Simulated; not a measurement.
# Cf²⁺ in [Hg] 5f11 6p5: an all-electron calculation

Wanted: eigenvalues, radial structure and energy terms of the californium ion Cf2+.

Program: a radial shooting solver on a logarithmic mesh, Libxc functionals. Level of theory: scalar-relativistic Kohn-Sham, BLYP, spin-polarised, spherical densities, finite nucleus; open shells are filled with parallel spins first. These are calculated values, not measurements, unless marked.

### Step 1. The system

| Item | Value |
| --- | --- |
| element | californium (Z = 98) |
| charge | +2 |
| electrons | 96 |
| configuration | [Hg] 5f11 6p5 |
| nuclear rms radius | 5.8435 fm |

The outer shells:

Cf²⁺
```
[Hg] core
5f [↑↓][↑↓][↑↓][↑↓][↑ ][↑ ][↑ ]
6p [↑↓][↑↓][↑ ]
```

In the logs a row gives level, spin channel, occupation and eigenvalue; Etot, Ekin, Encl (electron-nucleus), Eh (Hartree) and Exc are energies, all in hartree; err is the last residual, it the number of iterations.

### Step 2. Self-consistent calculation

Settings of this run:

```text
Z 98
configuration [Hg] 5f11 6p5 7s0 6d0
relativity scalar-relativistic
functional b88,lyp
spin polarised
nucleus finite rms 5.8435 fm
c 137.035999084
```

Run with:

```
$ python run_ks.py task.json out
```

All runs below come from this command, one after another.

Log:

```text
1s      1   1.0000       -4979.88188138
2s      1   1.0000        -954.82502925
2p      1   3.0000        -774.77136792
3s      1   1.0000        -246.19668079
3p      1   3.0000        -196.93420543
3d      1   5.0000        -158.19895429
4s      1   1.0000         -65.27152071
4p      1   3.0000         -49.21755497
4d      1   5.0000         -34.47306975
4f      1   7.0000         -19.37099464
5s      1   1.0000         -15.20762583
5p      1   3.0000         -10.10133244
5d      1   5.0000          -5.12412318
5f      1   7.0000          -0.65771792
6s      1   1.0000          -2.58957922
6p      1   3.0000          -1.42170355
7s      1   0.0000          -0.57839090
6d      1   0.0000          -0.49649057
1s      2   1.0000       -4979.88030672
2s      2   1.0000        -954.82379543
2p      2   3.0000        -774.76970354
3s      2   1.0000        -246.18230673
3p      2   3.0000        -196.91895617
3d      2   5.0000        -158.18673825
4s      2   1.0000         -65.26131778
4p      2   3.0000         -49.20878209
4d      2   5.0000         -34.46334417
4f      2   7.0000         -19.35647021
5s      2   1.0000         -15.16295493
5p      2   3.0000         -10.04528518
5d      2   5.0000          -5.05763331
5f      2   4.0000          -0.58552392
6s      2   1.0000          -2.51252917
6p      2   2.0000          -1.35765573
7s      2   0.0000          -0.56419074
6d      2   0.0000          -0.46811571
Etot -32912.92127082302
Ekin 39785.17896244339
Encl -84266.62019022481
Eh 12099.553293047142
Exc -531.0333360887307
err 9.973875058755864e-09
it 16
```

Residual by iteration: 2.3e+01, 1.1e+01, 1.7e+00, 1.7e+00, 5.0e-01, 1.2e-01, 9.1e-03, 1.4e-02, 1.3e-03, 8.5e-04, 7.8e-05, 7.2e-06, 2.0e-07, 6.7e-08, 1.0e-08, 1.0e-08.

### Step 3. Orbitals and density

Radial moments (bohr):

```
  level  occupation  energy (eV)      <r>  outermost maximum (interpolated)  90 % within  nodes
  1s up           1      -135509  0.01240                           0.00721       0.0231      0
1s down           1      -135509  0.01240                           0.00721       0.0231      0
  2s up           1       -25982  0.05199                            0.0437       0.0815      1
2s down           1       -25982  0.05199                            0.0437       0.0815      1
  2p up           3       -21083  0.04935                            0.0381       0.0809      0
2p down           3       -21083  0.04935                            0.0381       0.0809      0
  3s up           1      -6699.4   0.1343                             0.124        0.198      2
3s down           1      -6699.0   0.1343                             0.124        0.198      2
  3p up           3      -5358.9   0.1400                             0.129        0.210      1
3p down           3      -5358.4   0.1400                             0.129        0.210      1
  3d up           5      -4304.8   0.1278                             0.105        0.198      0
3d down           5      -4304.5   0.1278                             0.105        0.198      0
  4s up           1      -1776.1   0.2890                             0.276        0.413      3
4s down           1      -1775.9   0.2890                             0.276        0.413      3
  4p up           3      -1339.3   0.3140                             0.298        0.453      2
4p down           3      -1339.0   0.3140                             0.298        0.453      2
  4d up           5      -938.06   0.3247                             0.300        0.479      1
4d down           5      -937.80   0.3247                             0.300        0.479      1
  4f up           7      -527.11   0.3157                             0.258        0.485      0
4f down           7      -526.72   0.3156                             0.258        0.485      0
  5s up           1      -413.82   0.5898                             0.564        0.831      4
5s down           1      -412.61   0.5892                             0.563        0.830      4
  5p up           3      -274.87   0.6679                             0.630        0.949      3
5p down           3      -273.35   0.6670                             0.629        0.948      3
  5d up           5      -139.43   0.7755                             0.705         1.13      2
5d down           5      -137.63   0.7742                             0.704         1.13      2
  6s up           1      -70.466    1.307                              1.19         1.86      5
6s down           1      -68.369    1.311                              1.19         1.87      5
  6p up           3      -38.687    1.651                              1.45         2.39      4
6p down           2      -36.944    1.670                              1.45         2.43      4
  5f up           7      -17.897    1.203                             0.878         1.96      1
5f down           4      -15.933    1.225                             0.876         2.02      1
  7s up           0      -15.739    3.296                              2.97         4.70      6
7s down           0      -15.352    3.352                              3.02         4.77      6
  6d up           0      -13.510    2.687                              2.16         4.08      3
6d down           0      -12.738    2.798                              2.24         4.26      3
```

The radial density on a logarithmic grid:

```
r (bohr)  4πr²ρ (e/bohr)
0.000514           13.28
0.000824           24.40
 0.00132           42.96
 0.00212           71.01
 0.00339           106.4
 0.00544           137.1
 0.00879           143.0
  0.0141           127.0
  0.0226           146.2
  0.0362           195.4
  0.0581           163.5
  0.0931           181.5
   0.149           149.2
   0.239           137.6
   0.384           82.11
   0.615           48.15
   0.994           25.42
    1.59           9.842
    2.56           1.604
    4.10         0.06407
```

Electron localisation function: r (bohr), ELF and a bar.

```
 0.000514  1.00 ##############################
 0.000824  1.00 ##############################
  0.00132  1.00 ##############################
  0.00212  1.00 ##############################
  0.00339  1.00 ##############################
  0.00544  0.98 #############################
  0.00879  0.87 ##########################
   0.0141  0.42 #############
   0.0226  0.44 #############
   0.0362  0.75 ######################
   0.0581  0.43 #############
   0.0931  0.58 #################
    0.149  0.50 ###############
    0.239  0.59 ##################
    0.384  0.48 ##############
    0.615  0.59 ##################
    0.994  0.45 ##############
     1.59  0.49 ###############
     2.56  0.15 #####
     4.10  0.00
```

Radial Coulomb (F) and exchange (G) integrals, eV:

```
integral  shells   value
      F0  5f, 5f  20.781
      F2  5f, 5f  10.107
      F4  5f, 5f   6.534
      F6  5f, 5f   4.775
      F0  5f, 6p  16.660
      F2  5f, 6p   7.333
      G2  5f, 6p   4.968
      G4  5f, 6p   3.617
      F0  5f, 6s  19.427
      G3  5f, 6s   6.125
```

X-ray form factor f at sin θ/λ (1/Å): 0.05: 95.02, 0.15: 88.28, 0.25: 78.79, 0.4: 65.85, 0.6: 53.47, 1: 38.25, 1.5: 27.01.

### Step 4. Summary of results

| quantity | value |
| --- | --- |
| total energy | -32912.9213 hartree |
| exchange-correlation share of it | 1.61 % |
| −T/E | 1.2088 |
| highest occupied level | 5f down, -15.933 eV |
| most extended occupied level | 6p down, <r> = 1.67 bohr |
| radius at density 0.001 e/bohr³ | 3.64 bohr |
| maxima of the radial density | 4 |

6 principal shells are occupied and 4 maxima appear in the radial density; where shells overlap, one shows as a shoulder or not at all. −T/E is 1.209: with relativity the kinetic term as defined here no longer equals −E. This is not the tabulated ground configuration, so its levels and sizes aren't those of the ground state, and no measured value stands beside it.

The run behind this needed 4.9 s on one thread (processor not recorded).
